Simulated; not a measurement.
# A two-dimensional sheet of Zr₂NO₂ of the M2XT2-fcc type: a line through an energy map

One line of a two-coordinate grid on a two-dimensional sheet of Zr₂NO₂ of the M2XT2-fcc type (5 atoms in the cell): lattice constant a of the sheet (both vectors scaled alike) is varied, at thickness: height of O4 above O5, all heights scaled alike = 4.902 Å.

Method: DFT PBE+D3(BJ), scalar-relativistic, plane waves, PAW.

18 further runs of the same task are left out: 18 set aside as unsound or not needed.

### 1 The starting structure

The structure is trigonal, space group P-3m1 (No. 164). The conventional cell has a = 3.157 Å, b = 3.157 Å, c = 34.000 Å, α = 90.00°, β = 90.00°, γ = 120.00°. Around Zr (site symmetry 3m) lie 3 O at 2.09 Å and 3 N at 2.31 Å. N (site symmetry -3m) has 6 Zr at 2.31 Å as nearest neighbours. Around O (site symmetry 3m) lie 3 Zr at 2.09 Å.

Structure file:

```cif
data_structure
_symmetry_space_group_name_H-M 'P-3m1'
_symmetry_Int_Tables_number 164
_cell_length_a 3.1570
_cell_length_b 3.1570
_cell_length_c 34.0000
_cell_angle_alpha 90.000
_cell_angle_beta 90.000
_cell_angle_gamma 120.000
_cell_volume 293.47
loop_
_atom_site_label
_atom_site_type_symbol
_atom_site_symmetry_multiplicity
_atom_site_Wyckoff_symbol
_atom_site_fract_x
_atom_site_fract_y
_atom_site_fract_z
_atom_site_occupancy
Zr1 Zr 2 d 0.33333 0.66667 0.54181 1
N1 N 1 b 0.00000 0.00000 0.50000 1
O1 O 2 d 0.66667 0.33333 0.57209 1
```

This is the geometry of the first run shown, built on a cell relaxed beforehand with the same method.

### 2 The scan

Atoms count from 1 in the order of the input.

The lattice constant and the thickness of a sheet are varied, nothing relaxed.

First coordinate, lattice constant a of the sheet (both vectors scaled alike): 7 values from 3.114 to 3.373 Å. Second coordinate, thickness: height of O4 above O5, all heights scaled alike: 7 values from 4.417 to 4.902 Å.

Nothing else is relaxed. Points are written as (first, second).

### 3 Point (3.157 Å, 4.902 Å)

Along c the cell is not periodic, so the sheet has no images above or below.

The input, input.yaml:

```yaml
crystal:
  lattice:
    - [3.157, 0.0, 0.0]
    - [-1.5785, 2.7340421997, 0.0]
    - [0.0, 0.0, 34.0]
  atoms:
    - { symbol: Zr, position: [0.3333333333, 0.6666666667, 0.5418056444] }
    - { symbol: Zr, position: [0.6666666667, 0.3333333333, 0.4581943556] }
    - { symbol: "N", position: [0.0, 0.0, 0.5] }
    - { symbol: O, position: [0.6666666667, 0.3333333333, 0.5720882353] }
    - { symbol: O, position: [0.3333333333, 0.6666666667, 0.4279117647] }
  periodic: [true, true, false]
basis:
  ecutwfc: 420
kpoints:
  mp_grid: { grid: [12, 12, 1] }
hamiltonian:
  xc: pbe
  dispersion: d3bj
scf:
  occupations: { method: gaussian, width: 0.1 }
output:
  forces: true
  stress: true
  eigenvalues: true
```

Started as:

```bash
$ dft run input.yaml --threads 1 --pin off --max-ram 3072MiB --backend cpu --events-out ev --progress --plain --runs-dir out
```

Log (excerpt; [...] marks lines left out):

```text
Warning: RAYON_NUM_THREADS=1 ignored (pool sized by the plan → 1); use --threads N
[...]
Pseudopotentials: kind: paw
Pseudopotential: Zr, paw, valence charge 12, recommended cutoff 420 eV (normal), Zr.paw
Pseudopotential: N, paw, valence charge 5, recommended cutoff 420 eV (normal), N.paw
Pseudopotential: O, paw, valence charge 6, recommended cutoff 420 eV (normal), O.paw
Functional definition: PBE
[...]
Crystal: 5 atoms, lattice volume = 293.467 Å³
Basis set: ecut = 420 eV, 5681 PW (Γ), exchange–correlation on 48×48×480 points (8 copies of the dense FFT grid, shifted against one another)
Bands: 26, of which v1, the nominal top of the filled ones, is band 21 counted from 1 (20 counted from 0)
Symmetry: 12 space group operations
Space group: P-3m1 (ITA 164), of the structure as read, at distance tolerance 6.6e-5 Å
k-points: 19 of 144
[...]
SCF iter   1: F=—  HF=-9895.150793 eV  |F-HF|=—  |Δ(HF+E_count)|=         —  Δρ=1.84e-3  dr2=1.72e-2  ethr=1.77e-3  ⟨swp⟩=11.6  Hψ=3559  notcnv=0
[...]
SCF iter   7: F=-9895.149276 eV  HF=-9895.149276 eV  |F-HF|=1.08e-7  |Δ(HF+E_count)|=   3.96e-7  Δρ=2.07e-6  dr2=1.70e-8  ethr=2.44e-10  ⟨swp⟩=17.4  Hψ=3492  notcnv=0
[...]
SCF converged after 7 iterations
Free energy (F): -9895.149276 eV
[...]
E sigma→0 (E₀):  -9895.141764 eV
Entropy (-TS):   -0.015025 eV (-3.005 meV/atom)
Fermi energy:    -4.904699 eV
[...]
--- Forces (eV/Å), atoms counted from 1 ---
  atom   1  Zr    -0.00000000    -0.00000000    -0.99364054
  atom   2  Zr    -0.00000000     0.00000000     0.99364054
  atom   3  N     -0.00000000     0.00000000     0.00000000
  atom   4  O     -0.00000000    -0.00000000    -0.08301544
  atom   5  O     -0.00000000     0.00000000     0.08301544
[...]
--- 2D stress c σ (N/m, compression-positive) ---
        8.056633       0.000000       0.000000
        0.000000       8.056633       0.000000
        0.000000       0.000000       0.000000
  P = ½ c Tr σ = 8.0566 N/m
--- Band table (eV; the first three rows and the last of 19) ---
  k-point 0: bands = ["-54.8993", "-54.8555", "-33.4037", "-32.9661", "-32.5446", "-32.5446", "-32.5212", "-32.5212", "-24.2180", "-24.0343", "-20.0653", "-11.9407", "-11.0180", "-11.0180", "-10.6244", "-10.4535", "-10.4535", "-8.6379", "-7.8438", "-7.8438", "-4.1826", "-4.1826", [...]
[...]
```

Run time: 8.9 s. Hardware: 1 thread of Arm Neoverse V1, shared host; peak memory 0.53 GiB.

Read from this run: work function 4.90 eV.

### 4 Grid point (3.200 Å, 4.902 Å)

Changes to input.yaml since step 3:

```diff
@@ -2,4 +2,4 @@
   lattice:
-    - [3.157, 0.0, 0.0]
-    - [-1.5785, 2.7340421997, 0.0]
+    - [3.2, 0.0, 0.0]
+    - [-1.6, 2.7712812921, 0.0]
     - [0.0, 0.0, 34.0]
```

Started as:

```bash
$ dft run input.yaml --threads 1 --pin off --max-ram 3072MiB --backend cpu --events-out ev --progress --plain --runs-dir out
```

Log (excerpt; [...] marks lines left out):

```text
Warning: RAYON_NUM_THREADS=1 ignored (pool sized by the plan → 1); use --threads N
[...]
Pseudopotentials: kind: paw
Pseudopotential: Zr, paw, valence charge 12, recommended cutoff 420 eV (normal), Zr.paw
Pseudopotential: N, paw, valence charge 5, recommended cutoff 420 eV (normal), N.paw
Pseudopotential: O, paw, valence charge 6, recommended cutoff 420 eV (normal), O.paw
Functional definition: PBE
[...]
Crystal: 5 atoms, lattice volume = 301.515 Å³
Basis set: ecut = 420 eV, 5981 PW (Γ), exchange–correlation on 48×48×480 points (8 copies of the dense FFT grid, shifted against one another)
Bands: 26, of which v1, the nominal top of the filled ones, is band 21 counted from 1 (20 counted from 0)
Symmetry: 12 space group operations
Space group: P-3m1 (ITA 164), of the structure as read, at distance tolerance 6.7e-5 Å
k-points: 19 of 144
[...]
SCF iter   1: F=—  HF=-9895.222266 eV  |F-HF|=—  |Δ(HF+E_count)|=         —  Δρ=1.90e-3  dr2=1.29e-2  ethr=1.77e-3  ⟨swp⟩=11.2  Hψ=3496  notcnv=0
[...]
SCF iter   7: F=-9895.221757 eV  HF=-9895.221757 eV  |F-HF|=1.07e-7  |Δ(HF+E_count)|=   2.03e-7  Δρ=1.48e-6  dr2=4.31e-9  ethr=2.44e-10  ⟨swp⟩=16.4  Hψ=3173  notcnv=0
[...]
SCF converged after 7 iterations
Free energy (F): -9895.221757 eV
[...]
E sigma→0 (E₀):  -9895.214160 eV
Entropy (-TS):   -0.015193 eV (-3.039 meV/atom)
Fermi energy:    -4.925197 eV
[...]
--- Forces (eV/Å), atoms counted from 1 ---
  atom   1  Zr    -0.00000000     0.00000000    -0.77417371
  atom   2  Zr     0.00000000    -0.00000000     0.77417371
  atom   3  N      0.00000000     0.00000000     0.00000000
  atom   4  O     -0.00000000     0.00000000    -0.44952076
  atom   5  O      0.00000000    -0.00000000     0.44952076
[...]
--- 2D stress c σ (N/m, compression-positive) ---
        1.895756       0.000000       0.000000
        0.000000       1.895756       0.000000
        0.000000       0.000000       0.000000
  P = ½ c Tr σ = 1.8958 N/m
--- Band table (eV; the first three rows and the last of 19) ---
[... band rows left out ...]
[...]
```

It took 9.1 s on 1 thread of Arm Neoverse V1, shared host; peak memory 0.53 GiB.

From the log: work function 4.93 eV.

### 5 Point (3.287 Å, 4.902 Å)

Changes to input.yaml since step 4:

```diff
@@ -2,4 +2,4 @@
   lattice:
-    - [3.2, 0.0, 0.0]
-    - [-1.6, 2.7712812921, 0.0]
+    - [3.287, 0.0, 0.0]
+    - [-1.6435, 2.8466255022, 0.0]
     - [0.0, 0.0, 34.0]
```

Started as:

```bash
$ dft run input.yaml --threads 1 --pin off --max-ram 3072MiB --backend cpu --events-out ev --progress --plain --runs-dir out
```

Log (excerpt; [...] marks lines left out):

```text
Warning: RAYON_NUM_THREADS=1 ignored (pool sized by the plan → 1); use --threads N
[...]
Pseudopotentials: kind: paw
Pseudopotential: Zr, paw, valence charge 12, recommended cutoff 420 eV (normal), Zr.paw
Pseudopotential: N, paw, valence charge 5, recommended cutoff 420 eV (normal), N.paw
Pseudopotential: O, paw, valence charge 6, recommended cutoff 420 eV (normal), O.paw
Functional definition: PBE
[...]
Crystal: 5 atoms, lattice volume = 318.133 Å³
Basis set: ecut = 420 eV, 6341 PW (Γ), exchange–correlation on 48×48×480 points (8 copies of the dense FFT grid, shifted against one another)
Bands: 26, of which v1, the nominal top of the filled ones, is band 21 counted from 1 (20 counted from 0)
Symmetry: 12 space group operations
Space group: P-3m1 (ITA 164), of the structure as read, at distance tolerance 6.8e-5 Å
k-points: 19 of 144
[...]
SCF iter   1: F=—  HF=-9895.115381 eV  |F-HF|=—  |Δ(HF+E_count)|=         —  Δρ=2.28e-3  dr2=1.50e-2  ethr=1.77e-3  ⟨swp⟩=10.9  Hψ=3468  notcnv=0
[...]
SCF iter   7: F=-9895.114819 eV  HF=-9895.114819 eV  |F-HF|=1.61e-7  |Δ(HF+E_count)|=   1.71e-8  Δρ=1.73e-6  dr2=9.57e-9  ethr=2.44e-10  ⟨swp⟩=16.3  Hψ=3195  notcnv=0
[...]
SCF converged after 7 iterations
Free energy (F): -9895.114819 eV
[...]
E sigma→0 (E₀):  -9895.107125 eV
Entropy (-TS):   -0.015388 eV (-3.078 meV/atom)
Fermi energy:    -4.969763 eV
[...]
--- Forces (eV/Å), atoms counted from 1 ---
  atom   1  Zr    -0.00000000    -0.00000000    -0.40665248
  atom   2  Zr     0.00000000     0.00000000     0.40665248
  atom   3  N      0.00000000     0.00000000     0.00000000
  atom   4  O     -0.00000000    -0.00000000    -1.06386043
  atom   5  O      0.00000000     0.00000000     1.06386043
[...]
--- 2D stress c σ (N/m, compression-positive) ---
       -8.411818       0.000000       0.000000
        0.000000      -8.411818       0.000000
        0.000000       0.000000       0.000000
  P = ½ c Tr σ = -8.4118 N/m
--- Band table (eV; the first three rows and the last of 19) ---
[... band rows left out ...]
[...]
```

It took 9.1 s on 1 thread of Arm Neoverse V1, shared host; peak memory 0.53 GiB.

Read from this run: work function 4.97 eV.

### 6 The run at (3.330 Å, 4.902 Å)

Changes to input.yaml since step 5:

```diff
@@ -2,4 +2,4 @@
   lattice:
-    - [3.287, 0.0, 0.0]
-    - [-1.6435, 2.8466255022, 0.0]
+    - [3.33, 0.0, 0.0]
+    - [-1.665, 2.8838645946, 0.0]
     - [0.0, 0.0, 34.0]
```

Started as:

```bash
$ dft run input.yaml --threads 1 --pin off --max-ram 3072MiB --backend cpu --events-out ev --progress --plain --runs-dir out
```

Log (excerpt; [...] marks lines left out):

```text
Warning: RAYON_NUM_THREADS=1 ignored (pool sized by the plan → 1); use --threads N
[...]
Pseudopotentials: kind: paw
Pseudopotential: Zr, paw, valence charge 12, recommended cutoff 420 eV (normal), Zr.paw
Pseudopotential: N, paw, valence charge 5, recommended cutoff 420 eV (normal), N.paw
Pseudopotential: O, paw, valence charge 6, recommended cutoff 420 eV (normal), O.paw
Functional definition: PBE
[...]
Crystal: 5 atoms, lattice volume = 326.511 Å³
Basis set: ecut = 420 eV, 6473 PW (Γ), exchange–correlation on 48×48×480 points (8 copies of the dense FFT grid, shifted against one another)
Bands: 26, of which v1, the nominal top of the filled ones, is band 21 counted from 1 (20 counted from 0)
Symmetry: 12 space group operations
Space group: P-3m1 (ITA 164), of the structure as read, at distance tolerance 6.9e-5 Å
k-points: 19 of 144
[...]
SCF iter   1: F=—  HF=-9894.953602 eV  |F-HF|=—  |Δ(HF+E_count)|=         —  Δρ=2.51e-3  dr2=2.02e-2  ethr=1.77e-3  ⟨swp⟩=10.3  Hψ=3359  notcnv=0
[...]
SCF iter   7: F=-9894.952629 eV  HF=-9894.952628 eV  |F-HF|=1.08e-7  |Δ(HF+E_count)|=   1.29e-7  Δρ=1.63e-6  dr2=1.34e-8  ethr=2.44e-10  ⟨swp⟩=15.8  Hψ=3139  notcnv=0
[...]
SCF converged after 7 iterations
Free energy (F): -9894.952629 eV
[...]
E sigma→0 (E₀):  -9894.944934 eV
Entropy (-TS):   -0.015390 eV (-3.078 meV/atom)
Fermi energy:    -4.993209 eV
[...]
--- Forces (eV/Å), atoms counted from 1 ---
  atom   1  Zr    -0.00000000    -0.00000000    -0.25836087
  atom   2  Zr    -0.00000000     0.00000000     0.25836087
  atom   3  N      0.00000000     0.00000000     0.00000000
  atom   4  O     -0.00000000    -0.00000000    -1.31255940
  atom   5  O      0.00000000     0.00000000     1.31255940
[...]
--- 2D stress c σ (N/m, compression-positive) ---
      -12.575503       0.000000       0.000000
        0.000000     -12.575503       0.000000
        0.000000       0.000000       0.000000
  P = ½ c Tr σ = -12.5755 N/m
--- Band table (eV; the first three rows and the last of 19) ---
[... band rows left out ...]
[...]
```

Run time: 9.3 s. Hardware: 1 thread of Arm Neoverse V1, shared host; peak memory 0.54 GiB.

From the log: work function 4.99 eV.

### 7 The run at (3.373 Å, 4.902 Å)

Changes to input.yaml since step 6:

```diff
@@ -2,4 +2,4 @@
   lattice:
-    - [3.33, 0.0, 0.0]
-    - [-1.665, 2.8838645946, 0.0]
+    - [3.373, 0.0, 0.0]
+    - [-1.6865, 2.921103687, 0.0]
     - [0.0, 0.0, 34.0]
```

Started as:

```bash
$ dft run input.yaml --threads 1 --pin off --max-ram 3072MiB --backend cpu --events-out ev --progress --plain --runs-dir out
```

Log (excerpt; [...] marks lines left out):

```text
Warning: RAYON_NUM_THREADS=1 ignored (pool sized by the plan → 1); use --threads N
[...]
Pseudopotentials: kind: paw
Pseudopotential: Zr, paw, valence charge 12, recommended cutoff 420 eV (normal), Zr.paw
Pseudopotential: N, paw, valence charge 5, recommended cutoff 420 eV (normal), N.paw
Pseudopotential: O, paw, valence charge 6, recommended cutoff 420 eV (normal), O.paw
Functional definition: PBE
[...]
Crystal: 5 atoms, lattice volume = 334.998 Å³
Basis set: ecut = 420 eV, 6593 PW (Γ), exchange–correlation on 48×48×480 points (8 copies of the dense FFT grid, shifted against one another)
Bands: 26, of which v1, the nominal top of the filled ones, is band 21 counted from 1 (20 counted from 0)
Symmetry: 12 space group operations
Space group: P-3m1 (ITA 164), of the structure as read, at distance tolerance 6.9e-5 Å
k-points: 19 of 144
[...]
SCF iter   1: F=—  HF=-9894.729933 eV  |F-HF|=—  |Δ(HF+E_count)|=         —  Δρ=2.72e-3  dr2=2.72e-2  ethr=1.77e-3  ⟨swp⟩=10.3  Hψ=3391  notcnv=0
[...]
SCF iter   7: F=-9894.727744 eV  HF=-9894.727744 eV  |F-HF|=9.44e-8  |Δ(HF+E_count)|=   2.13e-7  Δρ=1.55e-6  dr2=7.69e-9  ethr=2.44e-10  ⟨swp⟩=15.3  Hψ=3068  notcnv=0
[...]
SCF converged after 7 iterations
Free energy (F): -9894.727744 eV
[...]
E sigma→0 (E₀):  -9894.720079 eV
Entropy (-TS):   -0.015330 eV (-3.066 meV/atom)
Fermi energy:    -5.017666 eV
[...]
--- Forces (eV/Å), atoms counted from 1 ---
  atom   1  Zr    -0.00000000    -0.00000000    -0.12951065
  atom   2  Zr     0.00000000     0.00000000     0.12951065
  atom   3  N      0.00000000     0.00000000     0.00000000
  atom   4  O     -0.00000000     0.00000000    -1.52955403
  atom   5  O     -0.00000000     0.00000000     1.52955403
[...]
--- 2D stress c σ (N/m, compression-positive) ---
      -16.205393       0.000000       0.000000
        0.000000     -16.205393       0.000000
        0.000000       0.000000       0.000000
  P = ½ c Tr σ = -16.2054 N/m
--- Band table (eV; the first three rows and the last of 19) ---
[... band rows left out ...]
[...]
```

Run time: 9.3 s. Hardware: 1 thread of Arm Neoverse V1, shared host; peak memory 0.54 GiB.

This gives work function 5.02 eV.

### 8 Results

| lattice constant a of the sheet (both vectors scaled alike) (Å) | step | energy (meV/atom) | slope (meV/atom per Å) | work function of the top face (eV) |
| --- | --- | --- | --- | --- |
| 3.114 | – | 48 | −1012 | 4.885 |
| 3.157 | 3 | 14 | −550 | 4.905 |
| 3.200 | 4 | 0 | −131 | 4.925 |
| 3.244 | – | 2.9 | 256 | 4.947 |
| 3.287 | 5 | 21 | 598 | 4.970 |
| 3.330 | 6 | 54 | 905 | 4.993 |
| 3.373 | 7 | 99 | 1182 | 5.018 |

Energies count from the lowest point of the line. Rows without a step come from runs not printed here or follow by symmetry. Slopes come from the forces (and the stress, where the cell changes), not from differences of energies.

The lowest point of the line is at 3.200 Å. A fit to energies and slopes at the lowest point and its two neighbours puts the minimum at 3.2144 Å, with a curvature of about 9000 meV/atom per Å². The highest point computed, at 3.373 Å, lies 99 meV/atom above the lowest. This is one cut through a surface in two coordinates; the map's lowest point lies off it. Spin polarisation is off in the runs that give these values; a magnetic solution could lie lower.
